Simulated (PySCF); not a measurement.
# C₄H₁₂OSi: a tour of settings

Aim: see how C₄H₁₂OSi (`CO[SiH2]C(C)C`) answers to the choice of functional, basis, grid and SCF options, and what happens with inputs that are wrong on purpose.

Computed with PySCF 2.14.0, with density-fitted response routines of our own, on a single molecule in the gas phase. Atoms are numbered from 0 throughout.

**1. Starting geometry**

18 atoms, charge 0, multiplicity 1; geometry from: GFN2-xTB.

Bonds of the start (Å): C0–O1 1.39, O1–Si2 1.62, Si2–C3 1.90, C3–C4 1.53, C3–C5 1.53, C0–H6 1.09, C0–H7 1.09, C0–H8 1.09, Si2–H9 1.47, Si2–H10 1.47, C3–H11 1.09, C4–H12 1.09, C4–H13 1.09, C4–H14 1.09, C5–H15 1.09, C5–H16 1.09, C5–H17 1.09.

**2. Nuclear shieldings: PBE0/pcSseg-1**

Job settings and geometry (Å):

```
{"job": {"kind": "nmr", "xc": "PBE0", "basis": "pcSseg-1", "pop": false, "scf": {"level_shift": 0.2}}, "charge": 0, "multiplicity": 1}
C      2.769575    -0.102433    -0.763655
O      1.398400    -0.043332    -0.514758
Si     0.647309    -0.127353     0.920299
C     -1.194601     0.023349     0.470663
C     -1.661064    -1.126905    -0.418172
C     -1.512699     1.360021    -0.194564
H      3.291365     0.714486    -0.259651
H      3.187484    -1.049037    -0.413017
H      2.922810    -0.017488    -1.840248
H      0.938018    -1.400520     1.593542
H      1.079281     0.962442     1.805840
H     -1.760238    -0.027345     1.406705
H     -1.114400    -1.120805    -1.358288
H     -2.724308    -1.034488    -0.640407
H     -1.496338    -2.084839     0.070624
H     -1.241664     2.189618     0.454858
H     -2.576932     1.434400    -0.418204
H     -0.960758     1.456545    -1.126552
```

With the program's defaults for keys left out, this is: GIAO PBE0/pcSseg-1 NMR shielding, non-relativistic, gas phase.

On the command line:

```sh
OMP_NUM_THREADS=1 python probes_run.py task.json out
```

This one command runs all jobs of the session in turn.

Output:

```text
final grid: 132432 points
cycle   1  E = -523.8585496477  dE =  4.267e-01  |g| = 6.784e-01  |ddm| = 3.462e+00
cycle   2  E = -523.8585044836  dE =  4.516e-05  |g| = 7.388e-01  |ddm| = 9.716e-01
cycle   3  E = -523.9469856874  dE = -8.848e-02  |g| = 1.135e-01  |ddm| = 3.345e-01
cycle   4  E = -523.9497719159  dE = -2.786e-03  |g| = 2.314e-02  |ddm| = 1.081e-01
cycle   5  E = -523.9499037292  dE = -1.318e-04  |g| = 6.453e-03  |ddm| = 3.125e-02
cycle   6  E = -523.9499122759  dE = -8.547e-06  |g| = 2.239e-03  |ddm| = 7.909e-03
cycle   7  E = -523.9499133744  dE = -1.099e-06  |g| = 5.606e-04  |ddm| = 2.443e-03
cycle   8  E = -523.9499134754  dE = -1.010e-07  |g| = 1.131e-04  |ddm| = 8.759e-04
cycle   9  E = -523.9499134848  dE = -9.442e-09  |g| = 3.877e-05  |ddm| = 3.475e-04
cycle  10  E = -523.9499134862  dE = -1.380e-09  |g| = 1.351e-05  |ddm| = 1.258e-04
cycle  11  E = -523.9499134864  dE = -2.076e-10  |g| = 4.964e-06  |ddm| = 4.942e-05
level shift removed, Fock matrix diagonalised once more
converged SCF energy = -523.9499134864

GIAO shielding tensors (ppm)
atom      isotropic    diamagn.    paramagn.     s11        s22        s33       span
  0 C      132.336     239.905    -107.570    105.029    106.265    185.714     80.685
  1 O      345.887     402.028     -56.141    294.774    370.482    372.405     77.632
  2 Si     362.159     882.390    -520.230    317.544    346.324    422.609    105.064
  3 C      168.459     252.154     -83.694    163.369    166.549    175.459     12.090
  4 C      167.255     248.033     -80.779    150.735    163.085    187.944     37.209
  5 C      167.282     248.039     -80.757    150.777    163.110    187.960     37.183
  6 H       28.028      27.671       0.357     23.860     25.550     34.673     10.813
  7 H       28.029      27.659       0.370     23.861     25.550     34.676     10.814
  8 H       27.680      27.716      -0.035     23.133     25.521     34.388     11.255
  9 H       26.932      31.265      -4.333     23.894     25.101     31.802      7.909
 10 H       26.934      31.271      -4.337     23.893     25.104     31.803      7.910
 11 H       31.112      32.596      -1.485     26.626     29.197     37.511     10.885
 12 H       30.491      31.769      -1.278     26.189     29.981     35.303      9.114
 13 H       30.628      30.268       0.360     26.242     28.299     37.343     11.101
 14 H       30.501      30.886      -0.385     25.806     28.100     37.597     11.791
 15 H       30.504      30.907      -0.403     25.809     28.102     37.602     11.793
 16 H       30.631      30.283       0.349     26.244     28.303     37.347     11.103
 17 H       30.493      31.782      -1.289     26.191     29.981     35.307      9.117
```

It took 62 s on 1 thread, shared host.

The references, computed at this level on geometries of the same kind, shield at (ppm): ¹H TMS 31.72, ¹³C TMS 186.9, ²⁹Si TMS 349.2, ¹⁷O H2O 336.1. Their shielding less the atom's gives the shift. The references are single molecules in the gas phase, so shifts against H2O, NH3, PH3, H3PO4 or CFCl3 are not on the usual liquid scales and can be off by tens of ppm. Atoms listed in one row are averaged.

```tsv
atoms	environment	σ (ppm)	δ (ppm)	δ scaled to CDCl3
C0	methyl carbon bonded to O	132.3	54.6	51.4
C4, C5	methyl carbon	167.3	19.7	17.3
C3	sp3 CH bonded to Si	168.5	18.5	16.1
H9, H10	hydrogen on a silicon bonded to C, O	26.93	4.78	–
H6, H7, H8	hydrogen on a methyl carbon bonded to O	27.91	3.80	3.69
H12, H13, H14, H15, H16, H17	hydrogen on a methyl carbon	30.54	1.18	1.21
H11	hydrogen on an sp3 CH bonded to Si	31.11	0.61	0.68
O1	oxygen bonded to C, Si	345.9	-9.8	–
Si2	silicon bonded to C, O, 2 H	362.2	-13.0	–
```

The scaled column applies a straight-line fit of computed shieldings to shifts measured in CDCl3 (root-mean-square error 0.16 ppm for H, 1.9 ppm for C).

**3. TDDFT and polarisability: PBE0/cc-pVDZ**

The job, as its differences from that of step 2:

```diff
@@ -1,2 +1,2 @@
-{"job": {"kind": "nmr", "xc": "PBE0", "basis": "pcSseg-1", "pop": false, "scf": {"level_shift": 0.2}}, "charge": 0, "multiplicity": 1}
+{"job": {"kind": "uv", "xc": "PBE0", "basis": "cc-pVDZ", "nstates": 1, "ntriplets": 5, "tda": true}, "charge": 0, "multiplicity": 1}
 C      2.769575    -0.102433    -0.763655
```

With the program's defaults for keys left out, this is: TDA PBE0/cc-pVDZ, vertical, gas phase, core orbitals frozen in the response.

Output:

```text
coarse grid: 14496 points
cycle   1  E = -523.8738372044  dE =  4.920e-01  |g| = 6.905e-01  |ddm| = 7.282e+00
cycle   2  E = -523.7378449904  dE =  1.360e-01  |g| = 1.074e+00  |ddm| = 2.458e+00
cycle   3  E = -523.9733449482  dE = -2.355e-01  |g| = 8.830e-02  |ddm| = 1.443e+00
cycle   4  E = -523.9746945188  dE = -1.350e-03  |g| = 4.026e-02  |ddm| = 1.893e-01
cycle   5  E = -523.9750938126  dE = -3.993e-04  |g| = 6.781e-03  |ddm| = 7.333e-02
cycle   6  E = -523.9751048619  dE = -1.105e-05  |g| = 2.172e-03  |ddm| = 1.291e-02
cycle   7  E = -523.9751059615  dE = -1.100e-06  |g| = 3.101e-04  |ddm| = 3.740e-03
final grid: 132432 points
cycle   8  E = -523.9869639904  dE = -2.476e-05  |g| = 1.019e-02  |ddm| = 5.812e-02
cycle   9  E = -523.9869500875  dE =  1.390e-05  |g| = 1.303e-02  |ddm| = 3.574e-02
cycle  10  E = -523.9869885455  dE = -3.846e-05  |g| = 1.278e-03  |ddm| = 1.964e-02
cycle  11  E = -523.9869888860  dE = -3.405e-07  |g| = 1.704e-04  |ddm| = 2.013e-03
cycle  12  E = -523.9869888917  dE = -5.710e-09  |g| = 6.611e-05  |ddm| = 3.356e-04
cycle  13  E = -523.9869888927  dE = -1.022e-09  |g| = 1.790e-05  |ddm| = 1.296e-04
cycle  14  E = -523.9869888928  dE = -7.662e-11  |g| = 3.190e-06  |ddm| = 3.869e-05
converged SCF energy = -523.9869888928

Static polarisability (au): isotropic 71.145, principal 65.578 68.224 79.632

Singlet excitations
state   eV       nm        f      main configurations
  1   7.3868    167.8   0.00127   H-1->L 0.98

Triplet excitations (Tamm-Dancoff, eV): 7.0066 7.1645 7.9360 8.0138 8.0923
```

Wall time 44 s (1 thread, shared host).

Frontier orbitals and where they lie:

```tsv
orbital	eV	atoms
HOMO−3	-9.25	C4 22 %, C5 22 %, C3 21 %
HOMO−2	-8.72	O1 47 %, C0 15 %, H8 7 %
HOMO−1	-7.81	O1 53 %, Si2 12 %, C0 9 %
HOMO	-7.81	C3 34 %, Si2 21 %, O1 8 %
LUMO	1.13	Si2 63 %, C0 6 %, O1 5 %
LUMO+1	1.88	Si2 28 %, H11 9 %, H14 8 %
LUMO+2	2.68	H8 24 %, H6 16 %, H7 16 %
```

Ground-state properties from the same run:

```tsv
property	computed
dipole moment (D)	0.55
polarisability (Å³)	10.54
HOMO–LUMO gap (eV)	8.94
−ε(HOMO) (eV)	7.81
```

**4. Ultraviolet spectrum: TPSS/def2-SVPD**

The job, as its differences from that of step 3:

```diff
@@ -1,2 +1,2 @@
-{"job": {"kind": "uv", "xc": "PBE0", "basis": "cc-pVDZ", "nstates": 1, "ntriplets": 5, "tda": true}, "charge": 0, "multiplicity": 1}
+{"job": {"kind": "uv", "xc": "TPSS", "basis": "def2-SVPD", "nstates": 12, "ntriplets": 2, "tda": true, "scf": {"guess": "random", "max_cycle": 70}}, "charge": 0, "multiplicity": 1}
 C      2.769575    -0.102433    -0.763655
```

With the program's defaults for keys left out, this is: TPSS/def2-SVPD.

Output:

```text
NotImplementedError: meta-GGA kernel
```

Wall time 1.7 min (1 thread, shared host).

**What went wrong.** This response code has no terms for the kinetic-energy density, so it refuses meta-GGA functionals here. Cure: take a GGA or a hybrid, or another code.

[end of part 1 of 2]
